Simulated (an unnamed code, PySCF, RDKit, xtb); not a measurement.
# Isomers of C2H6Cl2Ti, a sample narrowed down, part 2 of 2

A sample of isomers of C2H6Cl2Ti is drawn. Aim: find which of them has the lowest free energy at 298.15 K, then its properties. The sample is small against all isomers, and the most stable one of this formula need not be in it. One structure proposed beforehand is put among the starts (marked given), to see whether the search confirms or beats it.

xtb, the unnamed code and PySCF; isolated molecules. The steps go on from the part before.

### 12 Free energies and the winner

Energies in kcal/mol from c315; G adds the thermal terms to the CCSD(T)/def2-SVP + MP2/def2-TZVPP - MP2/def2-SVP energy. The columns left of the relaxed level are at the tight-binding geometries.

```tsv
label	SMILES	spin	HF/STO-3G	r2SCAN-D4/def2-SVP	PBE0-D4/def2-SVP	HF/def2-SVP	MP2/def2-SVP	CCSD(T)/def2-SVP + MP2/def2-TZVPP - MP2/def2-SVP	G	share at equilibrium	T1
c315	[CH3][Ti]([CH3])([Cl])[Cl]	singlet	0.0	0.0	0.0	0.0	0.0	0.0	0.0	100.0 %	0.017
c625	[CH3][Ti]([CH3])([Cl])[Cl] ‡	triplet	114.0	61.6	45.8	17.1	55.6	52.3	50.6	< 0.1 %	0.024
```

‡ marks the bonded skeleton alone, with all bonds drawn single: no Lewis structure was assigned that passes a check against the bond lengths.

Lowest found: c315, `[CH3][Ti]([CH3])([Cl])[Cl]`, a singlet. Bond lengths: C1–Ti5 2.025 Å, C2–Ti5 2.025 Å, Cl3–Ti5 2.185 Å, Cl4–Ti5 2.185 Å, C1–H6 1.103 Å, C1–H7 1.103 Å, C1–H8 1.103 Å, C2–H9 1.103 Å, C2–H10 1.103 Å, C2–H11 1.103 Å. Some angles: C1–Ti5–C2 103.5°, C1–Ti5–Cl3 108.2°, C1–Ti5–Cl4 108.2°, C2–Ti5–Cl3 108.3°, C2–Ti5–Cl4 108.2°, Cl3–Ti5–Cl4 119.3°, Ti5–C1–H6 109.0°, Ti5–C1–H7 108.8°, Ti5–C1–H8 108.9°, Ti5–C2–H9 108.8°.

```xyz
11

C    -1.4754    0.0882    0.3025
C     1.4903   -1.0585    0.3474
Cl    0.2388   -0.0015   -2.6462
Cl    1.0974    2.3272    0.1922
Ti    0.3586    0.3908   -0.5000
H    -1.4101    0.1990    1.3977
H    -2.1714    0.8382   -0.1095
H    -1.8179   -0.9261    0.0374
H     2.5230   -0.9684   -0.0292
H     1.4780   -0.9265    1.4422
H     1.0757   -2.0429    0.0733
```

### 13 Density, orbitals and dipole (PBE0/def2-SVPD)

Contents of input.yaml:

```yaml
crystal:
  periodic: [false, false, false]
  atoms:
    - {symbol: C, position_ang: [-1.475376, 0.088204, 0.302472]}
    - {symbol: C, position_ang: [1.490267, -1.058463, 0.347441]}
    - {symbol: Cl, position_ang: [0.238836, -0.001459, -2.646173]}
    - {symbol: Cl, position_ang: [1.097376, 2.327173, 0.192247]}
    - {symbol: Ti, position_ang: [0.358618, 0.390792, -0.499969]}
    - {symbol: H, position_ang: [-1.410063, 0.198967, 1.397737]}
    - {symbol: H, position_ang: [-2.171400, 0.838246, -0.109540]}
    - {symbol: H, position_ang: [-1.817855, -0.926092, 0.037447]}
    - {symbol: H, position_ang: [2.523038, -0.968412, -0.029231]}
    - {symbol: H, position_ang: [1.477999, -0.926524, 1.442247]}
    - {symbol: H, position_ang: [1.075730, -2.042873, 0.073339]}
basis:
  gaussian: {orbitals: def2-SVPD}
total_charge: 0
hamiltonian: {xc: {name: PBE0}}
output: {forces: true, orbitals: {seedname: orbitals}}
```

On the command line:

```console
$ dft run input.yaml --threads 2 --pin off --max-ram 5220MiB --events-out events.jsonl --progress --plain --runs-dir runs
```

The program printed, shortened:

```text
Warning: RAYON_NUM_THREADS=2 ignored (pool sized by the plan → 2); use --threads N
Functional definition: PBE0
  name "PBE0"
[...]
1726 factors; integrals over basis functions are off by at most 1.2e-3 eV
[...]
mean field -50307.77748148 eV, -1848.7767226081 hartree, gradient 3.2e-5 eV, S^2 0.000000; 0 other end points of the search recorded, 0 dependent functions left out
[...]
reference -50307.77752792 eV, -1848.7767243146 hartree; 37, 37 occupied and 139, 139 virtual orbitals, 1726 factors
Total energy: -50307.77752792 eV, -1848.7767243146 hartree
Atom 0 at    -1.475376     0.088204     0.302472 Å, force    -0.027018     0.001688     0.004486 eV/Å
Atom 1 at     1.490267    -1.058463     0.347441 Å, force     0.020233    -0.014364     0.006325 eV/Å
Atom 2 at     0.238836    -0.001459    -2.646173 Å, force    -0.013883    -0.046620    -0.263528 eV/Å
Atom 3 at     1.097376     2.327173     0.192247 Å, force     0.090488     0.237553     0.083121 eV/Å
Atom 4 at     0.358618     0.390792    -0.499969 Å, force    -0.072202    -0.180255     0.170774 eV/Å
Atom 5 at    -1.410063     0.198967     1.397737 Å, force    -0.012042    -0.006582    -0.036497 eV/Å
Atom 6 at    -2.171400     0.838246    -0.109540 Å, force     0.027054    -0.034859     0.021314 eV/Å
Atom 7 at    -1.817855    -0.926092     0.037447 Å, force     0.003542     0.036746     0.015411 eV/Å
Atom 8 at     2.523038    -0.968412    -0.029231 Å, force    -0.042139    -0.007849     0.018338 eV/Å
Atom 9 at     1.477999    -0.926524     1.442247 Å, force     0.005801    -0.012930    -0.034846 eV/Å
Atom 10 at     1.075730    -2.042873     0.073339 Å, force     0.020165     0.027472     0.015102 eV/Å
Dipole moment:    -0.124064    -0.309450     0.291343 e Å
```

It took 9.3 s on 2 threads of Arm Neoverse V2, shared host; peak memory 0.57 GiB.

### 14 Electronic excitations (TD-CAM-B3LYP/def2-SVPD)

An in-house driver calls PySCF's response routines at TD-CAM-B3LYP/def2-SVPD; it has no typed input.

The program printed:

```text
coarse grid: 45280 points
cycle   1  E = -1849.1933860866  dE =  9.046e-02  |g| = 7.676e-01  |ddm| = 3.847e+00
cycle   2  E = -1847.0664286035  dE =  2.127e+00  |g| = 3.579e+00  |ddm| = 3.363e+00
cycle   3  E = -1849.3407947795  dE = -2.274e+00  |g| = 4.026e-01  |ddm| = 2.238e+00
cycle   4  E = -1849.3765704649  dE = -3.578e-02  |g| = 1.180e-01  |ddm| = 3.908e-01
cycle   5  E = -1849.3803957854  dE = -3.825e-03  |g| = 1.936e-02  |ddm| = 1.583e-01
cycle   6  E = -1849.3805211811  dE = -1.254e-04  |g| = 4.077e-03  |ddm| = 5.261e-02
cycle   7  E = -1849.3805330459  dE = -1.186e-05  |g| = 1.882e-03  |ddm| = 1.025e-02
cycle   8  E = -1849.3805349393  dE = -1.893e-06  |g| = 4.916e-04  |ddm| = 4.840e-03
final grid: 91400 points
cycle   9  E = -1849.3805305306  dE = -1.223e-07  |g| = 5.780e-04  |ddm| = 2.348e-03
cycle  10  E = -1849.3805302644  dE =  2.662e-07  |g| = 1.181e-03  |ddm| = 2.173e-03
cycle  11  E = -1849.3805306508  dE = -3.863e-07  |g| = 1.100e-04  |ddm| = 1.598e-03
cycle  12  E = -1849.3805306566  dE = -5.812e-09  |g| = 4.093e-05  |ddm| = 1.863e-04
cycle  13  E = -1849.3805306594  dE = -2.841e-09  |g| = 2.311e-05  |ddm| = 1.821e-04
cycle  14  E = -1849.3805306597  dE = -3.251e-10  |g| = 5.024e-06  |ddm| = 5.622e-05
converged SCF energy = -1849.3805306597

Static polarisability (au): isotropic 93.009, principal 91.730 92.067 95.230

Singlet excitations
state   eV       nm        f      main configurations
  1   3.4842    355.8   0.00010   H-1->L+1 0.91
  2   3.7160    333.6   0.00022   H-1->L 0.89
  3   3.7756    328.4   0.00000   H->L 0.94
  4   3.9518    313.7   0.00038   H->L+1 0.96
  5   4.3249    286.7   0.00000   H-1->L+2 0.91
  6   4.4733    277.2   0.00123   H->L+2 0.92
  7   4.9789    249.0   0.00910   H-1->L+3 0.84, H->L+4 0.09
  8   5.2953    234.1   0.00090   H-2->L 0.97

Triplet excitations (Tamm-Dancoff, eV): 3.1452 3.2451 3.4870
```

The roots found:

```tsv
excited state	energy (eV)	strength
1	3.484	0.0001
2	3.716	0.0002
3	3.776	0.0000
4	3.952	0.0004
5	4.325	0.0000
6	4.473	0.0012
7	4.979	0.0091
8	5.295	0.0009
```

### 15 NMR shieldings (GIAO PBE0/pcSseg-1)

An in-house driver calls PySCF's response routines at GIAO PBE0/pcSseg-1; it has no typed input.

The program printed:

```text
coarse grid: 45280 points
cycle   1  E = -1848.8792450547  dE =  9.715e-02  |g| = 8.602e-01  |ddm| = 3.154e+00
cycle   2  E = -1844.1921382026  dE =  4.687e+00  |g| = 5.846e+00  |ddm| = 2.770e+00
cycle   3  E = -1848.9413468848  dE = -4.749e+00  |g| = 7.368e-01  |ddm| = 2.096e+00
cycle   4  E = -1849.0523878699  dE = -1.110e-01  |g| = 1.983e-01  |ddm| = 4.730e-01
cycle   5  E = -1849.0619756350  dE = -9.588e-03  |g| = 2.659e-02  |ddm| = 1.688e-01
cycle   6  E = -1849.0620883677  dE = -1.127e-04  |g| = 6.549e-03  |ddm| = 2.096e-02
cycle   7  E = -1849.0620977138  dE = -9.346e-06  |g| = 1.542e-03  |ddm| = 6.413e-03
final grid: 91400 points
cycle   8  E = -1849.0621287687  dE =  3.158e-06  |g| = 4.035e-03  |ddm| = 4.879e-03
cycle   9  E = -1849.0620965795  dE =  3.219e-05  |g| = 1.263e-02  |ddm| = 1.327e-02
cycle  10  E = -1849.0621324966  dE = -3.592e-05  |g| = 9.105e-04  |ddm| = 9.950e-03
cycle  11  E = -1849.0621327116  dE = -2.150e-07  |g| = 7.822e-05  |ddm| = 7.738e-04
cycle  12  E = -1849.0621327130  dE = -1.370e-09  |g| = 1.515e-05  |ddm| = 6.989e-05
cycle  13  E = -1849.0621327131  dE = -9.322e-11  |g| = 4.643e-06  |ddm| = 2.393e-05
converged SCF energy = -1849.0621327131

GIAO shielding tensors (ppm)
atom      isotropic    diamagn.    paramagn.     s11        s22        s33       span
  0 C       94.075     254.108    -160.032     47.816     57.672    176.739    128.923
  1 C       94.092     253.941    -159.849     47.836     57.688    176.752    128.916
  2 Cl     217.556    1150.583    -933.027   -221.697   -154.627   1028.992   1250.689
  3 Cl     217.512    1150.633    -933.121   -221.748   -154.772   1029.056   1250.805
  4 Ti   -1843.522    1609.366   -3452.888  -2396.371  -1758.781  -1375.415   1020.956
  5 H       28.364      29.904      -1.540     21.087     30.608     33.396     12.308
  6 H       29.081      28.782       0.299     22.719     30.440     34.083     11.365
  7 H       28.373      29.814      -1.441     21.066     30.617     33.435     12.369
  8 H       29.083      28.252       0.830     22.721     30.442     34.085     11.364
  9 H       28.375      29.690      -1.316     21.069     30.617     33.438     12.369
 10 H       28.366      29.580      -1.214     21.088     30.612     33.396     12.308
```

Isotropic shieldings, averaged over atoms that the bond graph makes equivalent (absolute, not shifts):

```tsv
atoms	shielding (ppm)
C1, C2	94.1
Cl3, Cl4	217.5
Ti5	-1843.5
H6, H7, H8, H9, H10, H11	28.61
```

### 16 The cation at the same geometry (PBE0/def2-SVPD)

Edit input.yaml of step 13 so:

```diff
@@ -15,5 +15,9 @@
 basis:
-  gaussian: {orbitals: def2-SVPD}
-total_charge: 0
-hamiltonian: {xc: {name: PBE0}}
-output: {forces: true, orbitals: {seedname: orbitals}}
+  gaussian:
+    orbitals: def2-SVPD
+total_charge: 1
+magnetization:
+  spin_polarized: true
+  initial_magnetization: 1
+hamiltonian:
+  xc: pbe0
```

On the command line:

```console
$ dft run input.yaml --threads 2 --pin off --max-ram 5220MiB --events-out events.jsonl --progress --plain --runs-dir runs
```

The program printed:

```text
Warning: RAYON_NUM_THREADS=2 ignored (pool sized by the plan → 2); use --threads N
[... 2 set-up lines as earlier in the session ...]
  parameter a = 0.25
  parameter kappa = 0.804
  parameter beta = 0.06672455060314922
  exchange = (1 - a)*pbe_x(kappa = kappa, mu = beta*pi^2/3) + a*exact_x
  correlation = pbe_c(beta = beta)
1785 factors; their error is unknown
mean field evaluation 1: about -50280.6371 eV, gradient 5.6e1 eV
mean field evaluation 2: about -50097.8590 eV, gradient 2.2e2 eV
mean field evaluation 4: about -50273.6850 eV, gradient 7.6e1 eV
mean field evaluation 8: about -50297.2042 eV, gradient 3.1e-1 eV
mean field evaluation 16: about -50297.4083 eV, gradient 4.9e-3 eV
mean field evaluation 32: about -50297.4083 eV, gradient 3.2e-5 eV
mean field -50297.40826838 eV, -1848.3956610550 hartree, gradient 6.9e-6 eV, S^2 0.765954; 6 other end points of the search recorded, 0 dependent functions left out
reference -50297.40831572 eV, -1848.3956627949 hartree; 37, 36 occupied and 139, 140 virtual orbitals, 1785 factors
Total energy: -50297.40831572 eV, -1848.3956627949 hartree
```

It took 52 s on 2 threads of Arm Neoverse V2, shared host; peak memory 1.2 GiB.

Difference from the parent: 10.37 eV.

### 17 The anion at the same geometry (PBE0/def2-SVPD)

Edit input.yaml of step 16 so:

```diff
@@ -17,3 +17,3 @@
     orbitals: def2-SVPD
-total_charge: 1
+total_charge: -1
 magnetization:
@@ -22,2 +22,4 @@
 hamiltonian:
-  xc: pbe0
+  xc: {name: PBE0}
+scf:
+  lower_state_search: "off"
```

On the command line:

```console
$ dft run input.yaml --threads 2 --pin off --max-ram 5220MiB --events-out events.jsonl --progress --plain --runs-dir runs
```

The program printed, shortened:

```text
Warning: RAYON_NUM_THREADS=2 ignored (pool sized by the plan → 2); use --threads N
[... 2 set-up lines as earlier in the session ...]
[...]
1785 factors; their error is unknown
[...]
mean field -50309.10602101 eV, -1848.8255455354 hartree, gradient 2.4e-6 eV, S^2 0.753583; 0 other end points of the search recorded, 0 dependent functions left out
reference -50309.10606426 eV, -1848.8255471249 hartree; 38, 37 occupied and 138, 139 virtual orbitals, 1785 factors
Total energy: -50309.10606426 eV, -1848.8255471249 hartree
Checks for a lower state left out: stability, starts, cluster_reference, orbital_swaps, neighbouring_geometries, increment
```

Wall time 19 s (2 threads of Arm Neoverse V2, shared host); peak memory 0.86 GiB.

Parent less the species with the added electron: 1.33 eV.

### 18 The triplet at the same geometry (PBE0/def2-SVPD)

Contents of input.yaml:

```yaml
crystal:
  periodic: [false, false, false]
  atoms:
    - symbol: C
      position_ang: [-1.475376, 0.088204, 0.302472]
    - symbol: C
      position_ang: [1.490267, -1.058463, 0.347441]
    - symbol: Cl
      position_ang: [0.238836, -0.001459, -2.646173]
    - symbol: Cl
      position_ang: [1.097376, 2.327173, 0.192247]
    - symbol: Ti
      position_ang: [0.358618, 0.390792, -0.499969]
    - symbol: H
      position_ang: [-1.410063, 0.198967, 1.397737]
    - symbol: H
      position_ang: [-2.171400, 0.838246, -0.109540]
    - symbol: H
      position_ang: [-1.817855, -0.926092, 0.037447]
    - symbol: H
      position_ang: [2.523038, -0.968412, -0.029231]
    - symbol: H
      position_ang: [1.477999, -0.926524, 1.442247]
    - symbol: H
      position_ang: [1.075730, -2.042873, 0.073339]
basis:
  gaussian:
    orbitals: def2-SVPD
hamiltonian:
  xc: {name: PBE0}
magnetization:
  spin_polarized: true
  initial_magnetization: 2
```

On the command line:

```console
$ dft run input.yaml --threads 2 --pin off --max-ram 5220MiB --events-out events.jsonl --progress --plain --runs-dir runs
```

The program printed, shortened:

```text
Warning: RAYON_NUM_THREADS=2 ignored (pool sized by the plan → 2); use --threads N
[... 7 set-up lines as earlier in the session ...]
1785 factors; their error is unknown
mean field evaluation 1: about -50290.9016 eV, gradient 4.8e1 eV
mean field evaluation 2: about -50270.9799 eV, gradient 7.4e1 eV
mean field evaluation 4: about -50304.1270 eV, gradient 9.8e0 eV
mean field evaluation 8: about -50304.6361 eV, gradient 2.4e-1 eV
mean field evaluation 16: about -50304.8462 eV, gradient 3.1e-3 eV
mean field evaluation 32: about -50304.8462 eV, gradient 7.3e-5 eV
mean field evaluation 64: about -50304.7630 eV, gradient 1.6e0 eV
mean field -50304.84622729 eV, -1848.6690010035 hartree, gradient 9.2e-6 eV, S^2 2.009495; 6 other end points of the search recorded, 0 dependent functions left out
reference -50304.84627275 eV, -1848.6690026740 hartree; 38, 36 occupied and 138, 140 virtual orbitals, 1785 factors
Total energy: -50304.84627275 eV, -1848.6690026740 hartree
```

It took 54 s on 2 threads of Arm Neoverse V2, shared host; peak memory 1.2 GiB.

It lies 2.93 eV above the singlet.

### 19 Outcome

The summary covers parts 1 to 2.

| quantity | value |
| --- | --- |
| lowest structure found | [CH3][Ti]([CH3])([Cl])[Cl], singlet |
| next finalist | [CH3][Ti]([CH3])([Cl])[Cl] ‡, triplet, 50.6 kcal/mol higher in G |
| share at equilibrium, among the finalists | 100.0 % |
| funnel | 8 starts, 2 minima at GFN2-xTB, 2 screening runs, 2 relaxed, 2 ranked |
| dipole moment (PBE0/def2-SVPD) | 2.13 D |
| HOMO energy (PBE0/def2-SVPD) | -8.59 eV |
| LUMO energy (PBE0/def2-SVPD) | -2.66 eV |
| HOMO–LUMO gap (PBE0/def2-SVPD) | 5.93 eV |
| lowest excitation (TD-CAM-B3LYP/def2-SVPD) | 3.48 eV (f = 0.000) |
| lowest triplet excitation, same level, Tamm-Dancoff | 3.15 eV |
| vertical ionisation energy | 10.37 eV |
| vertical electron affinity | 1.33 eV |
| vertical triplet less singlet | +2.93 eV |

**Reading.** The search ends on `[CH3][Ti]([CH3])([Cl])[Cl]`. Among the finalists first place is clear (50.6 kcal/mol); structures outside the list aren't covered. The structure proposed beforehand is the winner. The search is not exhaustive (a finite list of starts, one conformer a finalist), so a lower isomer can't be ruled out. Only 1 drawn pattern was tried, so whole families of isomers are missing, and the result ranks this sample alone. The lowest isomer need not be the one that is made and kept in a bottle, which depends on barriers.

‡ marks the bonded skeleton alone, with all bonds drawn single: no Lewis structure was assigned that passes a check against the bond lengths.
